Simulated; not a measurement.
# CsCl: a single-point run

The task is a single-point run on CsCl. The structure is shown as the input types it. The cell is built on a prototype (rocksalt) and needn't be the phase found in nature.

Computed with an electronic-structure code (density functional or hybrid calculation with the settings of its input, plane waves (as first typed), unless a step's input says otherwise).

## (1) The starting structure

The structure is cubic, space group Fm-3m (No. 225). Conventional cell: a = 7.005 Å, b = 7.005 Å, c = 7.005 Å, α = 90.00°, β = 90.00°, γ = 90.00°. Cs (site symmetry m-3m) is surrounded by 6 Cl at 3.50 Å. Around Cl (site symmetry m-3m) lie 6 Cs at 3.50 Å.

The cell carries a charge of -2 e.

As a file:

```
Cs Cl
1.0
     0.00000    3.50229    3.50229
     3.50229    0.00000    3.50229
     3.50229    3.50229    0.00000
Cs Cl
1 1
Direct
  0.00000 0.00000 0.00000
  0.50000 0.50000 0.50000
```

## (2) The calculation

File input.yaml:

```yaml
crystal:
  lattice:
    - [0.0, 3.502289692, 3.502289692]
    - [3.502289692, 0.0, 3.502289692]
    - [3.502289692, 3.502289692, 0.0]
  atoms:
    - { symbol: Cs, position: [0.0, 0.0, 0.0] }
    - { symbol: Cl, position: [0.5, 0.5, 0.5] }
kpoints:
  mp_grid: { grid: [4, 4, 4] }
hamiltonian:
  xc: r2scan
scf:
  occupations: { method: fixed }
  n_extra_bands: 4
  max_iter: 60
output:
  forces: true
  stress: true
  eigenvalues: true
total_charge: -2
```

Run with:

```bash
$ dft run input.yaml --threads 4 --pin off --max-ram 3686MiB --backend cpu --events-out ev --progress --plain --runs-dir out
```

What happens when this is run?

This run ends as converged, with warnings (band overlap at count, metallic iterate, unresolved pair at count). Its log warns: «a fill by count may have filled part of one level: at k-index 7 the highest filled band, 6.703441 eV, and the lowest empty band, 6.703441 eV, stand 6.217e-15 eV apart ...»

Look at the input: total_charge is -2. With this charge the calculation describes a differently charged system.

Run again and compare: delete total_charge (the default then holds).

Time and hardware: the run behind this (2 atoms in its input) took 8.8 s of wall time on 4 threads (processor not recorded). The program was a development build.
